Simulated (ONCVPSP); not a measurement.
**O: generating and testing an ONCV potential**

Task: generate the file, and judge it by its errors in other configurations, its logarithmic derivatives, its ghosts and its cutoff.

Program: ONCVPSP 4.0.1.1 (patched build). Reference atom: PBE, scalar-relativistic, spherical and spin-unpolarised. All values are calculated.

### Step 1. The atom and the settings

The settings as typed:

* element: oxygen (O, Z = 8)
* type: optimised norm-conserving Vanderbilt (ONCV)
* frozen core: [He]
* valence charge: 6
* reference configuration: 2s2 2p4
* partial waves: 2s: rc 0.85 bohr, ncon 4, nbas 8, qcut 8.4 1/bohr, 2 projectors, debl 3 Ha; 2p: rc 1.20 bohr, ncon 3, nbas 6, qcut 13.5 1/bohr, 2 projectors, debl 1.4 Ha; d scattering state at 0.06 Ha: rc 1.10 bohr, ncon 4, nbas 7, qcut 9.2 1/bohr, 2 projectors, debl 2.1 Ha
* local potential: polynomial inside 0.60 bohr (lpopt 2, dvloc0 4 Ha)
* core correction: not asked for

An earlier all-electron run gives the scale for the radii.

All-electron outer shells of the reference configuration (PBE, scalar-relativistic, ld1.x):

```
shell  level (eV)  outermost node (bohr)  outermost maximum (bohr)
   1s     -514.70                      –                      0.13
   2s      -23.96                   0.28                      0.87
   2p       -9.03                      –                      0.82
```

### Step 2. The generation run

Input file O.dat:

```
# ATOM AND REFERENCE CONFIGURATION
# atsym  z   nc   nv     iexc    psfile
  O 8.00    1    2        4      upf
#
#   n    l    f
    1    0    2.00
    2    0    2.00
    2    1    4.00
#
# PSEUDOPOTENTIAL AND OPTIMIZATION
# lmax
    2
#
#   l,   rc,      ep,       ncon, nbas, qcut
    0    0.85    0.00    4    8    8.40
    1    1.20    0.00    3    6   13.50
    2    1.10    0.06    4    7    9.20
#
# LOCAL POTENTIAL
# lloc, lpopt,  rc(5),   dvloc0
    4    2    0.60    4.00
#
# VANDERBILT-KLEINMAN-BYLANDER PROJECTORs
# l, nproj, debl
    0    2    3.00
    1    2    1.40
    2    2    2.10
#
# MODEL CORE CHARGE
# icmod, fcfact, rcfact
    0    0.00    0.00
#
# LOG DERIVATIVE ANALYSIS
# epsh1, epsh2, depsh
   -2.00    5.00    0.02
#
# OUTPUT GRID
# rlmax, drl
    6.00    0.01
#
# TEST CONFIGURATIONS
# ncnf
    4
# nvcnf
#   n    l    f
    2
    2    0    2.00
    2    1    3.00
#
    2
    2    0    2.00
    2    1    2.00
#
    2
    2    0    2.00
    2    1    1.00
#
    2
    2    0    0.00
    2    1    6.00
#
```

Run with:

```console
$ oncvpsp.x < O.dat > O.out
```

What the program wrote to O.out (without the consistency checks and plot data):

```text
ONCVPSP  (Optimized Norm-Conservinng Vanderbilt PSeudopotential)
scalar-relativistic version 4.0.1.1, modified

#   n    l    f        energy (Ha)
    1    0    2.00    -1.8914769E+01
    2    0    2.00    -8.8057190E-01
    2    1    4.00    -3.3186936E-01

Reference configufation results
  iterations    20
  all-electron total energy (Ha)   -7.50018258D+01

Begin loop to  construct optimized pseudo wave functions
and semi-local pseudopoentials for all angular momenta

   Wellstate for l =  0  n =  4
     eigenvalue =   2.1194
     asymptotic potential =   2.6194
     half-point radius =  3.1674

Calculating optimized projector #   1

 for l=   0

    Fraction of norm inside rc  0.322440
    Optimizing pswf for qcut=   8.39 a_B^-1,  ecut=  35.24 Ha
    Residual kinetic energy error=  1.39D-03 Ha

    Energy error per electron        Cutoff
         Ha          eV             Ha
         0.01000     0.27211       24.86
         0.00100     0.02721       38.05
         0.00010     0.00272      201.57
         0.00001     0.00027      246.37

Calculating optimized projector #   2

 for l=   0

    Fraction of norm inside rc  0.054751
    Optimizing pswf for qcut=   8.39 a_B^-1,  ecut=  35.24 Ha
    Residual kinetic energy error=  6.10D-04 Ha

    Energy error per electron        Cutoff
         Ha          eV             Ha
         0.01000     0.27211       20.13
         0.00100     0.02721       32.75
         0.00010     0.00272       70.22
         0.00001     0.00027      282.48

   Wellstate for l =  1  n =  3
     eigenvalue =   1.0681
     asymptotic potential =   1.5681
     half-point radius =  2.7122

Calculating optimized projector #   1

 for l=   1

    Fraction of norm inside rc  0.561078
    Optimizing pswf for qcut=  13.50 a_B^-1,  ecut=  91.10 Ha
    Residual kinetic energy error=  1.35D-08 Ha

    Energy error per electron        Cutoff
         Ha          eV             Ha
         0.01000     0.27211       34.04
         0.00100     0.02721       46.12
         0.00010     0.00272       56.22
         0.00001     0.00027       64.60

Calculating optimized projector #   2

 for l=   1

    Fraction of norm inside rc  0.160887
    Optimizing pswf for qcut=  13.50 a_B^-1,  ecut=  91.10 Ha
    Residual kinetic energy error=  2.11D-09 Ha

    Energy error per electron        Cutoff
         Ha          eV             Ha
         0.01000     0.27211       33.32
         0.00100     0.02721       46.72
         0.00010     0.00272       58.15
         0.00001     0.00027       67.95

   Wellstate for l =  2  n =  3
     eigenvalue =   0.0600
     asymptotic potential =   0.5600
     half-point radius = 33.7945

   Wellstate for l =  2  n =  4
     eigenvalue =   2.1600
     asymptotic potential =   2.6600
     half-point radius =  3.2468

Calculating optimized projector #   1

 for l=   2

    Fraction of norm inside rc  0.000008
    Optimizing pswf for qcut=   9.19 a_B^-1,  ecut=  42.19 Ha
    Residual kinetic energy error=  1.09D-09 Ha

    Energy error per electron        Cutoff
         Ha          eV             Ha
         0.01000     0.27211        0.03
         0.00100     0.02721        0.20
         0.00010     0.00272        0.67
         0.00001     0.00027        2.92

Calculating optimized projector #   2

 for l=   2

    Fraction of norm inside rc  0.066197
    Optimizing pswf for qcut=   9.19 a_B^-1,  ecut=  42.19 Ha
    Residual kinetic energy error=  2.81D-05 Ha

    Energy error per electron        Cutoff
         Ha          eV             Ha
         0.01000     0.27211       13.00
         0.00100     0.02721       25.08
         0.00010     0.00272       36.51
         0.00001     0.00027       47.07

Construct Vanderbilt / Kleinmman-Bylander projectors

B matrix Hermiticity error, ll=   0
   1   2   -1.5787E-04

  Orthonormal projector coefficients  1.0490E+01  2.8420E+00

B matrix Hermiticity error, ll=   1
   1   2    8.2172E-05

  Orthonormal projector coefficients -7.2611E+00 -9.7610E-01

B matrix Hermiticity error, ll=   2
   1   2    2.3040E-07

  Orthonormal projector coefficients -3.7518E+00 -9.8854E-01

Pseudoatom total energy  -15.760921

Diagnostic tests using Vanderbilt-Kleinman-Bylander pseudopotentials
  1 or more projectors used as specified by nproj input data

   l    rcore       rmatch      e in        delta e   norm test  slope test

   0   0.8532584   0.8791652  -0.8805719  -0.0000183   1.0000515   1.0006397
   0   0.8532584   0.8791652   2.1194281   0.0000228   1.0002357   1.0002357

   1   1.2071562   1.2438081  -0.3318694  -0.0000074   1.0000384   1.0000473
   1   1.2071562   1.2438081   1.0681307  -0.0000037   1.0001295   1.0001295

   2   1.1035545   1.1370608   0.0600000   0.0000097   1.0000545   1.0000545
   2   1.1035545   1.1370608   2.1600000   0.0000365   1.0001001   1.0001001

 Testing for bound ghosts
   n   l    E NL Schr. Eq   E Basis Diag.   E Cutoff

   1   0       -0.880590       -0.823039    357.88

   2   1       -0.331877       -0.316367    105.46

 Testing for highly-localized positive-energy ghosts
       l    <radius>/rc     E Basis Diag.   E Cutoff

Test configuration 0

   n   l     f        eae           eps        diff
   1   0  2.0000  -18.91476935
   2   0  2.0000   -0.88057190   -0.88059016   -1.83D-05
   2   1  4.0000   -0.33186936   -0.33187676   -7.41D-06

    Total energies and differences
      AE_ref= -7.50018258D+01  AE_tst= -7.50018258D+01  dif=  0.00D+00
      PS_ref= -1.57609211D+01  PS_tst= -1.57609211D+01  dif=  1.78D-15
      PSP excitation error= -1.78D-15

Test configuration 1

   n   l     f        eae           eps        diff
   1   0  2.0000  -19.60819054
   2   0  2.0000   -1.45761465   -1.45781073   -1.96D-04
   2   1  3.0000   -0.89851879   -0.89779562    7.23D-04

    Total energies and differences
      AE_ref= -7.50018258D+01  AE_tst= -7.43980121D+01  dif=  6.04D-01
      PS_ref= -1.57609211D+01  PS_tst= -1.51573180D+01  dif=  6.04D-01
      PSP excitation error=  2.11D-04

Test configuration 2

   n   l     f        eae           eps        diff
   1   0  2.0000  -20.49678569
   2   0  2.0000   -2.14418580   -2.14360330    5.83D-04
   2   1  2.0000   -1.58911092   -1.58506025    4.05D-03

    Total energies and differences
      AE_ref= -7.50018258D+01  AE_tst= -7.31637494D+01  dif=  1.84D+00
      PS_ref= -1.57609211D+01  PS_tst= -1.39250628D+01  dif=  1.84D+00
      PSP excitation error=  2.22D-03

Test configuration 3

   n   l     f        eae           eps        diff
   1   0  2.0000  -21.56493167
   2   0  2.0000   -2.92121457   -2.91683018    4.38D-03
   2   1  1.0000   -2.38713604   -2.37317282    1.40D-02

    Total energies and differences
      AE_ref= -7.50018258D+01  AE_tst= -7.11841145D+01  dif=  3.82D+00
      PS_ref= -1.57609211D+01  PS_tst= -1.19535572D+01  dif=  3.81D+00
      PSP excitation error=  1.03D-02

Test configuration 4

   n   l     f        eae           eps        diff
   1   0  2.0000  -18.96613814
   2   1  6.0000   -0.36181493   -0.36228450   -4.70D-04

    Total energies and differences
      AE_ref= -7.50018258D+01  AE_tst= -7.39016784D+01  dif=  1.10D+00
      PS_ref= -1.57609211D+01  PS_tst= -1.46621591D+01  dif=  1.10D+00
      PSP excitation error=  1.39D-03
```

It took 2.5 s on 1 thread of Neoverse-V2, shared host.

All-electron and pseudo partial waves u(r) = r·R(r), from the program's wave files:

| r (bohr) | 2s AE | 2s PS | 2p AE | 2p PS |
| --- | --- | --- | --- | --- |
| 0.060 | -0.3666 | 0.0564 | 0.0433 | 0.0207 |
| 0.120 | -0.4129 | 0.1154 | 0.1384 | 0.0802 |
| 0.180 | -0.3009 | 0.1805 | 0.2519 | 0.1710 |
| 0.240 | -0.1200 | 0.2551 | 0.3661 | 0.2825 |
| 0.300 | 0.0804 | 0.3399 | 0.4714 | 0.4026 |
| 0.360 | 0.2736 | 0.4317 | 0.5638 | 0.5198 |
| 0.420 | 0.4461 | 0.5261 | 0.6417 | 0.6245 |
| 0.480 | 0.5926 | 0.6202 | 0.7054 | 0.7108 |
| 0.540 | 0.7119 | 0.7115 | 0.7557 | 0.7759 |
| 0.600 | 0.8047 | 0.7959 | 0.7936 | 0.8206 |
| 0.660 | 0.8731 | 0.8665 | 0.8200 | 0.8472 |
| 0.720 | 0.9200 | 0.9176 | 0.8366 | 0.8597 |
| 0.780 | 0.9484 | 0.9481 | 0.8447 | 0.8618 |
| 0.840 | 0.9614 | 0.9614 | 0.8457 | 0.8568 |
| 0.900 | 0.9617 | 0.9617 | 0.8408 | 0.8471 |
| 0.960 | 0.9517 | 0.9517 | 0.8311 | 0.8341 |
| 1.020 | 0.9337 | 0.9336 | 0.8176 | 0.8187 |
| 1.080 | 0.9094 | 0.9093 | 0.8010 | 0.8013 |
| 1.140 | 0.8803 | 0.8803 | 0.7821 | 0.7821 |
| 1.200 | 0.8479 | 0.8479 | 0.7614 | 0.7614 |
| 1.260 | 0.8132 | 0.8131 | 0.7394 | 0.7394 |
| 1.320 | 0.7769 | 0.7769 | 0.7166 | 0.7165 |
| 1.380 | 0.7400 | 0.7399 | 0.6931 | 0.6931 |
| 1.440 | 0.7028 | 0.7027 | 0.6694 | 0.6694 |
| 1.500 | 0.6658 | 0.6658 | 0.6456 | 0.6456 |
| 1.560 | 0.6295 | 0.6295 | 0.6219 | 0.6218 |

### Step 3. Transferability, from the output's test configurations

The tests as a table, with energies relative to 2s2 2p4.

```tsv
valence configuration	charge	ΔE all-electron (eV)	error AE − PS (meV)
2s2 2p3	+1	16.431	+5.7
2s2 2p2	+2	50.017	+60
2s2 2p1	+3	103.884	+280
2s0 2p6	0	29.937	+38
```

### Step 4. Scattering by logarithmic derivatives

Taken from the files of the generation run. The phase is arctan(r·R′/R) of the radial function R, unwrapped, with energies in Ha. A pole is an energy at which the radial function vanishes at the test radius. The pseudo phase is shifted by a multiple of π to meet the all-electron one at the reference energy. Levels narrower than the energy grid can be missing from the poles. The last column is the largest difference on the grid between −0.5 and +0.5 Ha.

```tsv
channel	radius (bohr)	reference (Ha)	poles AE	poles PS	window around the reference with phases within 0.05 rad (Ha)	largest difference near zero (rad)
s	0.86	-0.88	none	none	the whole range	0.000
p	1.22	-0.33	1.29	1.29	the whole range	0.000
d	1.12	0.06	none	none	the whole range	0.000
```

Phases (rad) along the scan:

| E (Ha) | s AE | s PS | p AE | p PS |
| --- | --- | --- | --- | --- |
| -1.98 | -0.350 | -0.350 | 0.623 | 0.623 |
| -1.62 | -0.505 | -0.505 | 0.365 | 0.365 |
| -1.26 | -0.645 | -0.645 | -0.016 | -0.016 |
| -0.90 | -0.769 | -0.769 | -0.466 | -0.466 |
| -0.54 | -0.875 | -0.875 | -0.846 | -0.846 |
| -0.18 | -0.966 | -0.966 | -1.106 | -1.106 |
| 0.18 | -1.043 | -1.043 | -1.279 | -1.279 |
| 0.54 | -1.109 | -1.109 | -1.400 | -1.400 |
| 0.90 | -1.167 | -1.167 | -1.491 | -1.491 |
| 1.26 | -1.216 | -1.216 | -1.565 | -1.565 |
| 1.62 | -1.259 | -1.259 | -1.629 | -1.629 |
| 1.98 | -1.297 | -1.297 | -1.689 | -1.689 |
| 2.34 | -1.331 | -1.331 | -1.750 | -1.750 |
| 2.70 | -1.361 | -1.361 | -1.815 | -1.814 |
| 3.06 | -1.388 | -1.388 | -1.889 | -1.889 |
| 3.42 | -1.413 | -1.413 | -1.981 | -1.981 |
| 3.78 | -1.436 | -1.436 | -2.104 | -2.103 |
| 4.14 | -1.456 | -1.456 | -2.277 | -2.276 |
| 4.50 | -1.476 | -1.476 | -2.534 | -2.531 |
| 4.86 | -1.494 | -1.494 | -2.904 | -2.899 |

### Step 5. Convergence and ghost test

Read off the output, the cutoffs (Ha) at which the residual kinetic energy of the hardest occupied pseudo-wave falls to 1 and 0.1 mHa per electron: 46 Ha and 202 Ha.

The program's own ghost test: no bound ghost flagged; no localised positive-energy state flagged.

Cutoff (Ha) at which the first wave of each channel reaches a given error (Ha per electron):

| error | s | p | d |
| --- | --- | --- | --- |
| 1.0e-02 | 24.9 | 34.0 | 0.0 |
| 3.2e-03 | 30.8 | 40.7 | 0.1 |
| 1.0e-03 | 38.0 | 46.1 | 0.2 |
| 3.2e-04 | 106.6 | 51.6 | 0.4 |
| 1.0e-04 | 201.6 | 56.2 | 0.7 |
| 3.2e-05 | 228.0 | 60.6 | 1.2 |
| 1.0e-05 | 246.4 | 64.6 | 2.9 |

### Step 6. Results

| quantity | value |
| --- | --- |
| cutoffs for 1 and 0.1 mHa per electron, occupied waves | 46 Ha and 202 Ha |
| bound ghosts | none found |
| GHOST(+) flags | none at low energy |
| largest test error (AE − PS) | +280 meV, for 2s2 2p1 |
| largest phase difference near zero energy, channels read | 0.000 rad |

By total energies transferability is fair for so large an energy: the largest error is 280 meV on 103.9 eV, for 2s2 2p1. That test lies far up in energy; among those under 40 eV, nearer to bonding, the largest error is 38 meV. By its cutoff, 46 Ha for the looser tolerance, it is hard. The tighter tolerance needs 202 Ha, and converged work needs a cutoff nearer that. At the looser tolerance the 2p wave is the slowest; 2s needs 38 Ha. No bound ghost shows below the valence levels. Near zero energy the phases of the channels with partial waves agree within 0.001 rad. These are tests on the free atom; a crystal test is still owed.
